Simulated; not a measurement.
**8 HCl in a periodic box: molecular dynamics**

The plan is to see how the packed molecules move, order and perhaps react. The start is relaxed first. Runs: 20 steps of 0.75 fs under a Langevin thermostat at 300 K; 20 steps of 0.5 fs under a Langevin thermostat at 300 K. The molecules were packed at random to 1.187 g/cm³.

Method: DFT r2SCAN, plane waves, PAW, scalar-relativistic, no spin polarisation.

## 1. The starting structure

The cell holds 16 atoms (Cl8H8): a = 7.417 Å, b = 7.417 Å, c = 7.417 Å, α = 90.00°, β = 90.00°, γ = 90.00°.

Coordinates:

```xyz
16
Lattice="7.4169 0.0000 0.0000 0.0000 7.4169 0.0000 0.0000 0.0000 7.4169" Properties=species:S:1:pos:R:3 pbc="T T T"
Cl    4.8854    6.2248    4.9015
H     4.0895    6.7324    4.0372
Cl    7.2813    0.5803    0.2711
H     7.5374    1.8111    0.0308
Cl    6.2832    1.7841    3.6773
H     6.0647    1.9375    2.4255
Cl    2.4214    2.7499    7.6343
H     3.1799    2.1113    6.8248
Cl    5.1744    5.2660    0.5425
H     4.1539    5.7968    1.1039
Cl    1.8472    3.8296    3.2398
H     1.3966    4.0357    2.0596
Cl    1.6020    6.2807    5.7566
H     2.4294    6.1509    4.7887
Cl    2.3208    7.0979    2.3752
H     2.5775    7.7107    1.2812
```

## 2. Relaxing the start

input.yaml reads:

```yaml
crystal:
  lattice:
    - [7.41686, 0.0, 0.0]
    - [0.0, 7.41686, 0.0]
    - [0.0, 0.0, 7.41686]
  atoms:
    - { symbol: Cl, position: [0.658688, 0.8392711, 0.6608629] }
    - { symbol: H, position: [0.551376, 0.9077175, 0.5443211] }
    - { symbol: Cl, position: [0.981723, 0.0782355, 0.0365494] }
    - { symbol: H, position: [1.0162572, 0.2441891, 0.0041525] }
    - { symbol: Cl, position: [0.8471524, 0.2405518, 0.4958077] }
    - { symbol: H, position: [0.817685, 0.261233, 0.3270276] }
    - { symbol: Cl, position: [0.3264759, 0.3707618, 1.0293214] }
    - { symbol: H, position: [0.4287437, 0.284667, 0.9201804] }
    - { symbol: Cl, position: [0.6976573, 0.7100102, 0.0731423] }
    - { symbol: H, position: [0.5600639, 0.7815747, 0.1488346] }
    - { symbol: Cl, position: [0.2490569, 0.5163401, 0.4368177] }
    - { symbol: H, position: [0.1883, 0.5441256, 0.2776973] }
    - { symbol: Cl, position: [0.2159938, 0.8468164, 0.7761524] }
    - { symbol: H, position: [0.3275567, 0.8293087, 0.6456536] }
    - { symbol: Cl, position: [0.3129049, 0.9569988, 0.3202431] }
    - { symbol: H, position: [0.3475139, 1.0396241, 0.1727371] }
basis:
  ecutwfc: 500.0
kpoints:
  mp_grid: { grid: [1, 1, 1] }
hamiltonian:
  xc: r2scan
scf:
  occupations: { method: fermi_dirac, width: 0.05 }
  lower_state_search: "off"
relax:
  f_tol: 0.3
  max_steps: 15
  adjacent_minimum: "off"
```

Launch:

```bash
dft run input.yaml --threads 1 --pin off --max-ram 3072MiB --backend cpu --events-out ev --progress --plain --runs-dir out
```

The log of the run, cut to the lines that bear on the results:

```text
Warning: RAYON_NUM_THREADS=1 ignored (pool sized by the plan → 1); use --threads N
[...]
Pseudopotentials: kind: paw
Pseudopotential: Cl, paw, valence charge 7, recommended cutoff 500 eV (meta_gga), Cl.paw
Pseudopotential: H, paw, valence charge 1, recommended cutoff 500 eV (meta_gga), H.paw
Functional definition: r2SCAN
[...]
Crystal: 16 atoms, lattice volume = 408.000 Å³
Basis set: ecut = 500 eV, 10395 PW (Γ), exchange–correlation on 240×240×240 points (64 copies of the dense FFT grid, shifted against one another)
Bands: 48, of which v1, the nominal top of the filled ones, is band 32 counted from 1 (31 counted from 0)
Symmetry: 1 space group operations
Space group: P1 (ITA 1), of the structure as read, at distance tolerance 7.4e-5 Å
k-points: 1
[...]
SCF iter   1: F=-8803.181362 eV  HF=-8803.322814 eV  |F-HF|=1.41e-1  |Δ(HF+E_count)|=         —  Δρ=3.95e-3  dr2=4.68e-2  dr2_τ=2.15e-1  ethr=1.77e-3  ⟨swp⟩=7.0  Hψ=228  notcnv=0  defer=5
[...]
relax step   1: F+E_penalty+E_count = -8803.19758794 eV  Δ(F+E_penalty+E_count) = +0.000e0 eV  max|allowed force component| = 6.903e-1 eV/Å  Δτ_max = 0.0000 Å  (6 SCF iters, dr2 threshold 1.00e-4 eV, accepted)
[...]
relax step   4: F+E_penalty+E_count = -8804.02415891 eV  Δ(F+E_penalty+E_count) = -2.334e-1 eV  max|allowed force component| = 7.282e-1 eV/Å  Δτ_max = 0.1919 Å  (6 SCF iters, dr2 threshold 1.00e-4 eV, accepted)
[...]
relax step   5: F+E_penalty+E_count = -8804.16720641 eV  Δ(F+E_penalty+E_count) = -1.430e-1 eV  max|allowed force component| = 3.045e-1 eV/Å  Δτ_max = 0.2000 Å  (6 SCF iters, dr2 threshold 1.00e-4 eV, accepted)
[...]
```

## 3. More of the same log: start relaxed

Output, continued:

```text
preconditioner: auto → Resta (q_TF=auto, 2.004 Å⁻¹)  ε∞=2.5  [insulator: Δε(μ)=5.688 eV  Ē_g=12.128 eV  σ=0.050 eV  W_gap=1.00  n_scr=56 (ndim 8)  ℏωp=14.7 eV  f_vac=0.224  D(μ)=0.00/eV (n_scr^D=0)  ε∞_Penn≈2.5]
relax step   6: F+E_penalty+E_count = -8804.25154650 eV  Δ(F+E_penalty+E_count) = -8.434e-2 eV  max|allowed force component| = 1.853e-1 eV/Å  Δτ_max = 0.2000 Å  (8 SCF iters, accepted)
automatic band count: iteration 1 solves 37 bands in place of 48: the levels show a gap, and the empty bands left out lie too high to hold charge; the band table lists the bands solved (type scf.n_extra_bands for more)
preconditioner: auto → Resta (q_TF=auto, 2.004 Å⁻¹)  ε∞=2.5  [insulator: Δε(μ)=5.830 eV  Ē_g=12.157 eV  σ=0.050 eV  W_gap=1.00  n_scr=56 (ndim 8)  ℏωp=14.7 eV  f_vac=0.223  D(μ)=0.00/eV (n_scr^D=0)  ε∞_Penn≈2.5]
relax step   7: F+E_penalty+E_count = -8804.28186163 eV  Δ(F+E_penalty+E_count) = -3.032e-2 eV  max|allowed force component| = 7.078e-1 eV/Å  Δτ_max = 0.1940 Å  (8 SCF iters, accepted)
automatic band count: iteration 1 solves 37 bands in place of 48: the levels show a gap, and the empty bands left out lie too high to hold charge; the band table lists the bands solved (type scf.n_extra_bands for more)
preconditioner: auto → Resta (q_TF=auto, 2.004 Å⁻¹)  ε∞=2.4  [insulator: Δε(μ)=5.905 eV  Ē_g=12.218 eV  σ=0.050 eV  W_gap=1.00  n_scr=56 (ndim 8)  ℏωp=14.7 eV  f_vac=0.223  D(μ)=0.00/eV (n_scr^D=0)  ε∞_Penn≈2.4]
relax step   8: F+E_penalty+E_count = -8804.33233358 eV  Δ(F+E_penalty+E_count) = -5.047e-2 eV  max|allowed force component| = 2.496e-1 eV/Å  Δτ_max = 0.2000 Å  (6 SCF iters, dr2 threshold 1.00e-4 eV, accepted)
automatic band count: iteration 1 solves 37 bands in place of 48: the levels show a gap, and the empty bands left out lie too high to hold charge; the band table lists the bands solved (type scf.n_extra_bands for more)
preconditioner: auto → Resta (q_TF=auto, 2.004 Å⁻¹)  ε∞=2.4  [insulator: Δε(μ)=6.025 eV  Ē_g=12.305 eV  σ=0.050 eV  W_gap=1.00  n_scr=56 (ndim 8)  ℏωp=14.7 eV  f_vac=0.224  D(μ)=0.00/eV (n_scr^D=0)  ε∞_Penn≈2.4]
relax step   9: F+E_penalty+E_count = -8804.33233378 eV  Δ(F+E_penalty+E_count) = -1.970e-7 eV  max|allowed force component| = 2.497e-1 eV/Å  Δτ_max = 0.0000 Å  (3 SCF iters, accepted)
automatic band count: iteration 1 solves 37 bands in place of 48: the levels show a gap, and the empty bands left out lie too high to hold charge; the band table lists the bands solved (type scf.n_extra_bands for more)
preconditioner: auto → Resta (q_TF=auto, 2.004 Å⁻¹)  ε∞=2.4  [insulator: Δε(μ)=5.970 eV  Ē_g=12.219 eV  σ=0.050 eV  W_gap=1.00  n_scr=56 (ndim 8)  ℏωp=14.7 eV  f_vac=0.224  D(μ)=0.00/eV (n_scr^D=0)  ε∞_Penn≈2.4]
relax step  10: F+E_penalty+E_count = -8804.35407019 eV  Δ(F+E_penalty+E_count) = -2.174e-2 eV  max|allowed force component| = 5.391e-1 eV/Å  Δτ_max = 0.1940 Å  (7 SCF iters, accepted)
automatic band count: iteration 1 solves 37 bands in place of 48: the levels show a gap, and the empty bands left out lie too high to hold charge; the band table lists the bands solved (type scf.n_extra_bands for more)
preconditioner: auto → Resta (q_TF=auto, 2.004 Å⁻¹)  ε∞=2.4  [insulator: Δε(μ)=6.031 eV  Ē_g=12.245 eV  σ=0.050 eV  W_gap=1.00  n_scr=56 (ndim 8)  ℏωp=14.7 eV  f_vac=0.227  D(μ)=0.00/eV (n_scr^D=0)  ε∞_Penn≈2.4]
relax step  11: F+E_penalty+E_count = -8804.38636773 eV  Δ(F+E_penalty+E_count) = -3.230e-2 eV  max|allowed force component| = 4.773e-1 eV/Å  Δτ_max = 0.1961 Å  (6 SCF iters, dr2 threshold 1.00e-4 eV, accepted)
automatic band count: iteration 1 solves 37 bands in place of 48: the levels show a gap, and the empty bands left out lie too high to hold charge; the band table lists the bands solved (type scf.n_extra_bands for more)
preconditioner: auto → Resta (q_TF=auto, 2.004 Å⁻¹)  ε∞=2.4  [insulator: Δε(μ)=6.067 eV  Ē_g=12.221 eV  σ=0.050 eV  W_gap=1.00  n_scr=56 (ndim 8)  ℏωp=14.7 eV  f_vac=0.229  D(μ)=0.00/eV (n_scr^D=0)  ε∞_Penn≈2.4]
relax step  12: F+E_penalty+E_count = -8804.40741459 eV  Δ(F+E_penalty+E_count) = -2.105e-2 eV  max|allowed force component| = 6.708e-1 eV/Å  Δτ_max = 0.1952 Å  (6 SCF iters, dr2 threshold 1.00e-4 eV, accepted)
automatic band count: iteration 1 solves 37 bands in place of 48: the levels show a gap, and the empty bands left out lie too high to hold charge; the band table lists the bands solved (type scf.n_extra_bands for more)
preconditioner: auto → Resta (q_TF=auto, 2.004 Å⁻¹)  ε∞=2.4  [insulator: Δε(μ)=6.109 eV  Ē_g=12.272 eV  σ=0.050 eV  W_gap=1.00  n_scr=56 (ndim 8)  ℏωp=14.7 eV  f_vac=0.235  D(μ)=0.00/eV (n_scr^D=0)  ε∞_Penn≈2.4]
relax step  13: F+E_penalty+E_count = -8804.43329782 eV  Δ(F+E_penalty+E_count) = -2.588e-2 eV  max|allowed force component| = 6.235e-1 eV/Å  Δτ_max = 0.1988 Å  (6 SCF iters, dr2 threshold 1.00e-4 eV, accepted)
automatic band count: iteration 1 solves 37 bands in place of 48: the levels show a gap, and the empty bands left out lie too high to hold charge; the band table lists the bands solved (type scf.n_extra_bands for more)
preconditioner: auto → Resta (q_TF=auto, 2.004 Å⁻¹)  ε∞=2.4  [insulator: Δε(μ)=6.205 eV  Ē_g=12.374 eV  σ=0.050 eV  W_gap=1.00  n_scr=56 (ndim 8)  ℏωp=14.7 eV  f_vac=0.243  D(μ)=0.00/eV (n_scr^D=0)  ε∞_Penn≈2.4]
relax step  14: F+E_penalty+E_count = -8804.48077327 eV  Δ(F+E_penalty+E_count) = -4.748e-2 eV  max|allowed force component| = 2.920e-1 eV/Å  Δτ_max = 0.2000 Å  (6 SCF iters, dr2 threshold 1.00e-4 eV, accepted)
automatic band count: iteration 1 solves 37 bands in place of 48: the levels show a gap, and the empty bands left out lie too high to hold charge; the band table lists the bands solved (type scf.n_extra_bands for more)
preconditioner: auto → Resta (q_TF=auto, 2.004 Å⁻¹)  ε∞=2.4  [insulator: Δε(μ)=6.304 eV  Ē_g=12.441 eV  σ=0.050 eV  W_gap=1.00  n_scr=56 (ndim 8)  ℏωp=14.7 eV  f_vac=0.241  D(μ)=0.00/eV (n_scr^D=0)  ε∞_Penn≈2.4]
relax step  15: F+E_penalty+E_count = -8804.48077343 eV  Δ(F+E_penalty+E_count) = -1.548e-7 eV  max|allowed force component| = 2.921e-1 eV/Å  Δτ_max = 0.0000 Å  (3 SCF iters, accepted)
preconditioner: auto → Resta (q_TF=auto, 2.004 Å⁻¹)  ε∞=2.1  [insulator: Δε(μ)=6.303 eV  Ē_g=13.830 eV  σ=0.050 eV  W_gap=1.00  n_scr=56 (ndim 8)  ℏωp=14.7 eV  f_vac=0.241  D(μ)=0.00/eV (n_scr^D=0)  ε∞_Penn≈2.1]
[...]
Free energy (F): -8804.480773 eV
Harris-Foulkes:  -8804.480773 eV  (|F-HF|=2.46e-8)
Internal energy: -8804.480773 eV  (E = F + TS)
E sigma→0 (E₀):  -8804.480773 eV
Fermi energy:    -0.337200 eV
--- Per-component energies (eV) ---
  E_band       = -538.644826
  E_kinetic    = 1381.475200
  E_local      = -3122.312664  (includes V_loc(G=0)·N_el)
  E_nonlocal   = 240.022674
  E_hartree    = 1017.575615
  E_xc         = -895.790074
  E_vxc        = -1171.559040  (∫ρ·V_xc dr)
  E_paw        = -5336.153548  (= ΣΔE_a)
  E_vpaw       = 32.392277  (= ΣTr[D̂ρ^β])
  E_aug_tail   = -0.002809  (compensation charges beyond the density's cutoff)
  E_vtau       = 66.187337  (kinetic-family band-sum trace: ∫τ·v_τ [+ j·A + Jᵃ·Aᵃ] dr)
  E_ewald      = -2088.203913
  E_core_change = -1.091254  (= ΣΔE_core)
  E_smearing   = -0.000000  (= −TS)
  E_closure    = -0.000000  (closes the sum)
  Σ components = -8804.480773   (vs F -8804.480773, Δ=0.00e0)
--- Forces (eV/Å), atoms counted from 1 ---
  atom   1  Cl     0.01981899     0.00385694    -0.02948548
  atom   2  H     -0.02809134    -0.01592551     0.02325534
  atom   3  Cl     0.14670575     0.11912982    -0.01436605
  atom   4  H     -0.13921558    -0.09216503     0.05862829
  atom   5  Cl     0.00801386    -0.03050456    -0.03368031
  atom   6  H      0.00407322     0.00702624     0.04835641
  atom   7  Cl    -0.16729817    -0.29207502    -0.18161004
  atom   8  H      0.17517811     0.24754005     0.17523534
  atom   9  Cl    -0.02032460     0.01739326     0.00925068
  atom  10  H      0.01615931    -0.01797150    -0.02507490
  atom  11  Cl    -0.02692397     0.00452962    -0.01339994
  atom  12  H      0.00331999    -0.00957314    -0.00024012
  atom  13  Cl     0.05265116    -0.02962073    -0.05656939
  atom  14  H     -0.08786395     0.08706154     0.03489263
  atom  15  Cl     0.02130922     0.03738871    -0.00544623
  atom  16  H      0.02248271    -0.03609323     0.01024111
  max |Σ_I F_I| component: 1.27e-5 eV/Å
--- Relaxed structure (15 steps of the walk, 15 accepted, 0 SCFs on fresh bases) ---
  F+E_penalty+E_count = -8804.48077343 eV   max|allowed force component| = 2.921e-1 eV/Å
  atoms:
    - { symbol: Cl, position: [0.6444696510499558, 0.8179858194883054, 0.640835674116009] }
    - { symbol: H, position: [0.6723150909483445, 0.9817804576945439, 0.5864710218201271] }
    - { symbol: Cl, position: [0.9252344115061121, 0.14208451836108033, 0.07826019549218588] }
    - { symbol: H, position: [1.058656045196176, 0.2543701431261213, 0.07773315532466418] }
    - { symbol: Cl, position: [0.7528280996103213, 0.27772093679638754, 0.5174369980674278] }
    - { symbol: H, position: [0.8060273439971039, 0.23947431811042938, 0.3557236821328947] }
    - { symbol: Cl, position: [0.3883607176237543, 0.30425366600028575, 0.9008822423666881] }
    - { symbol: H, position: [0.307953506922427, 0.16793177590188904, 0.8206916420785763] }
    - { symbol: Cl, position: [0.7361601370092223, 0.6194290068280532, 0.1262932880471673] }
    - { symbol: H, position: [0.6287903804544575, 0.743630933271095, 0.1847718238075654] }
    - { symbol: Cl, position: [0.19510753340740622, 0.5080265147068321, 0.3579353976021206] }
    - { symbol: H, position: [0.047726962297814646, 0.5959451575885104, 0.3336042111919393] }
    - { symbol: Cl, position: [0.19101453333167212, 0.8871695500442721, 0.7830759116989908] }
    - { symbol: H, position: [0.34158180719892756, 0.8287613210316819, 0.7155842053350843] }
    - { symbol: Cl, position: [0.413500041179516, 0.9799947451021644, 0.2574492295084654] }
    - { symbol: H, position: [0.41742233826678987, 1.1028665359483496, 0.13275242141009433] }
```

Run time: 8 min. Hardware: 1 thread of Arm Neoverse V1, shared host; peak memory 1.3 GiB.

Relaxation path:

```csv
step,energy from step 1 (eV/cell),largest force component (eV/Å)
1,0.0000,0.6903
2,-0.3329,0.6674
3,-0.5932,1.4661
4,-0.8266,0.7282
5,-0.9696,0.3045
6,-1.0540,0.1853
7,-1.0843,0.7078
8,-1.1347,0.2496
9,-1.1347,0.2497
10,-1.1565,0.5391
11,-1.1888,0.4773
12,-1.2098,0.6708
13,-1.2357,0.6235
14,-1.2832,0.2920
15,-1.2832,0.2921
```

Step 1 is the start. Steps 9, 15 solve the same geometry again.

The atom that moved most is H8, by 1.45 Å.

## 4. Run 1

20 steps of 0.75 fs under a Langevin thermostat at 300 K, from the relaxed start.

input.yaml reads:

```yaml
crystal:
  lattice:
    - [7.41686, 0.0, 0.0]
    - [0.0, 7.41686, 0.0]
    - [0.0, 0.0, 7.41686]
  atoms:
    - { symbol: Cl, position: [0.64446965, 0.81798582, 0.64083567] }
    - { symbol: H, position: [0.67231509, 0.98178046, 0.58647102] }
    - { symbol: Cl, position: [0.92523441, 0.14208452, 0.0782602] }
    - { symbol: H, position: [1.05865605, 0.25437014, 0.07773316] }
    - { symbol: Cl, position: [0.7528281, 0.27772094, 0.517437] }
    - { symbol: H, position: [0.80602734, 0.23947432, 0.35572368] }
    - { symbol: Cl, position: [0.38836072, 0.30425367, 0.90088224] }
    - { symbol: H, position: [0.30795351, 0.16793178, 0.82069164] }
    - { symbol: Cl, position: [0.73616014, 0.61942901, 0.12629329] }
    - { symbol: H, position: [0.62879038, 0.74363093, 0.18477182] }
    - { symbol: Cl, position: [0.19510753, 0.50802651, 0.3579354] }
    - { symbol: H, position: [0.04772696, 0.59594516, 0.33360421] }
    - { symbol: Cl, position: [0.19101453, 0.88716955, 0.78307591] }
    - { symbol: H, position: [0.34158181, 0.82876132, 0.71558421] }
    - { symbol: Cl, position: [0.41350004, 0.97999475, 0.25744923] }
    - { symbol: H, position: [0.41742234, 1.10286654, 0.13275242] }
basis:
  ecutwfc: 500.0
kpoints:
  mp_grid: { grid: [1, 1, 1] }
hamiltonian:
  xc: r2scan
scf:
  occupations: { method: fermi_dirac, width: 0.05 }
  lower_state_search: "off"
md:
  timestep: 0.75
  n_steps: 20
  ensemble: nvt_langevin
  temperature: 300.0
  initial_velocities: maxwell_boltzmann
  seed: 913830
  friction: 0.02
```

Launch:

```bash
dft run input.yaml --threads 1 --pin off --max-ram 3072MiB --backend cpu --events-out ev --progress --plain --runs-dir out
```

The log of the run, cut to the lines that bear on the results:

```text
Warning: md: disabling space-group detection — thermal motion breaks the input geometry's symmetry, so no spatial operation reduces the k-mesh or symmetrises the density; time reversal is kept, so that k and −k are solved as one point where they differ and the mesh holds both, and exact [...]
Warning: RAYON_NUM_THREADS=1 ignored (pool sized by the plan → 1); use --threads N
[...]
[... 4 set-up lines as earlier in the session ...]
[...]
Crystal: 16 atoms, lattice volume = 408.000 Å³
Basis set: ecut = 500 eV, 10395 PW (Γ), exchange–correlation on 240×240×240 points (64 copies of the dense FFT grid, shifted against one another)
Bands: 48, of which v1, the nominal top of the filled ones, is band 32 counted from 1 (31 counted from 0)
[... 1 set-up line as earlier in the session ...]
k-points: 1
[...]
SCF iter   1: F=-8804.467908 eV  HF=-8804.607074 eV  |F-HF|=1.39e-1  |Δ(HF+E_count)|=         —  Δρ=3.83e-3  dr2=3.53e-2  dr2_τ=1.93e-1  ethr=1.77e-3  ⟨swp⟩=6.0  Hψ=219  notcnv=0  defer=6
[...]
md step     0: t =     0.00 fs  T =   281.2 K  F+E_penalty+E_count = -8804.48077343 eV  E_kin = 0.581670 eV  (8 SCF iters)
[...]
md step     3: t =     2.25 fs  T =   233.4 K  F+E_penalty+E_count = -8804.40036005 eV  E_kin = 0.482625 eV  (6 SCF iters)
[...]
md step     4: t =     3.00 fs  T =   225.9 K  F+E_penalty+E_count = -8804.39100765 eV  E_kin = 0.467229 eV  (6 SCF iters)
[...]
```

## 5. The log goes on: dynamics from the start

Output, continued, cut to the lines that bear on the results:

```text
[...]
md step     5: t =     3.75 fs  T =   233.8 K  F+E_penalty+E_count = -8804.40639669 eV  E_kin = 0.483517 eV  (5 SCF iters)
[...]
md step     9: t =     6.75 fs  T =   216.9 K  F+E_penalty+E_count = -8804.42872258 eV  E_kin = 0.448632 eV  (5 SCF iters)
[...]
md step    13: t =     9.75 fs  T =   187.9 K  F+E_penalty+E_count = -8804.36586269 eV  E_kin = 0.388641 eV  (5 SCF iters)
[...]
md step    17: t =    12.75 fs  T =   172.2 K  F+E_penalty+E_count = -8804.35606010 eV  E_kin = 0.356084 eV  (5 SCF iters)
[...]
md step    19: t =    14.25 fs  T =   151.6 K  F+E_penalty+E_count = -8804.31404760 eV  E_kin = 0.313625 eV  (5 SCF iters)
[...]
md step    20: t =    15.00 fs  T =   158.6 K  F+E_penalty+E_count = -8804.32384065 eV  E_kin = 0.328031 eV  (6 SCF iters)
[...]
SCF iter   2: F=-8804.323841 eV  HF=-8804.323841 eV  |F-HF|=2.74e-9  |Δ(HF+E_count)|=   3.33e-9  Δρ=4.19e-7  dr2=1.25e-9  dr2_τ=2.77e-11  ethr=6.50e-12  ⟨swp⟩=3.0  Hψ=116  notcnv=0
[...]
SCF converged after 2 iterations
Free energy (F): -8804.323841 eV
[...]
E sigma→0 (E₀):  -8804.323841 eV
Fermi energy:    -0.350177 eV
[...]
--- Forces (eV/Å), atoms counted from 1 ---
  atom   1  Cl     0.15637712     0.40706485    -0.01719859
  atom   2  H     -0.20616123    -0.46430965    -0.06096620
  atom   3  Cl    -0.10868203    -0.08423958    -0.03107061
  atom   4  H      0.11676741     0.12233359     0.01942226
  atom   5  Cl     0.24722133     0.25540683    -0.89806056
  atom   6  H     -0.23818797    -0.21857666     1.00236530
  atom   7  Cl     0.00658935    -0.15133765    -0.11638414
  atom   8  H     -0.00868353     0.12225459     0.11066309
[...]
--- MD trajectory: 20 steps, t = 0.0 → 15.0 fs ---
  final state: T = 158.6 K   F+E_penalty+E_count = -8804.32384065 eV   E_kin = 0.328031 eV
```

It took 10 min on 1 thread of Arm Neoverse V1, shared host; peak memory 1.3 GiB.

## 6. What the atoms did

The trajectory, every 2 steps (energies from step 0); msd is the mean square displacement from the start, the centre of mass held:

```csv
time (fs),T (K),potential energy change (meV/atom),msd H (Å²),msd Cl (Å²)
0.0,281,0.0,0.000,0.000
1.5,262,2.9,0.001,0.000
3.0,226,5.6,0.004,0.000
4.5,233,3.0,0.006,0.000
6.0,240,1.8,0.010,0.001
7.5,186,5.4,0.015,0.001
9.0,186,7.9,0.020,0.002
10.5,208,5.8,0.025,0.002
12.0,197,5.9,0.033,0.003
13.5,153,9.6,0.040,0.003
15.0,159,9.8,0.046,0.004
```

time (fs), T (K) and a bar:
```
      0.0        281 #############################
      0.8        286 ##############################
      1.5        262 #########################
      2.2        233 ##################
      3.0        226 #################
      3.8        234 ##################
      4.5        233 ##################
      5.2        242 ####################
      6.0        240 ####################
      6.8        217 ###############
      7.5        186 ########
      8.2        176 #####
      9.0        186 ########
      9.8        188 ########
     10.5        208 #############
     11.2        207 ############
     12.0        197 ##########
     12.8        172 #####
     13.5        153 
     14.2        152 
     15.0        159 ##
```

Pair distribution over the second half of the run:

```csv
r (Å),g Cl–Cl,g Cl–H,g H–H
0.68,0.00,0.00,0.00
0.84,0.00,0.00,0.00
1.00,0.00,0.00,0.00
1.16,0.00,2.25,0.00
1.32,0.00,12.83,0.00
1.48,0.00,0.00,0.00
1.64,0.00,0.00,0.00
1.80,0.00,0.00,0.00
1.96,0.00,0.00,0.00
2.12,0.00,0.00,0.00
2.28,0.00,1.45,0.00
2.44,0.00,1.93,0.36
2.60,0.00,0.10,1.39
2.76,0.00,0.52,1.94
2.92,0.00,0.34,2.53
3.08,0.00,0.44,1.42
3.24,0.00,0.19,0.48
3.40,0.16,0.88,1.04
3.56,3.01,1.46,1.13
```

First peaks of g(r) (not always the tallest), and, where a minimum follows, the mean number of second-named atoms round a first-named one up to the next minimum:

```csv
pair,peak (Å),height,minimum (Å),neighbours
Cl–H,1.32,12.8,1.48,1.0
H–H,2.92,2.5,3.32,2.3
```

[end of part 1 of 2]
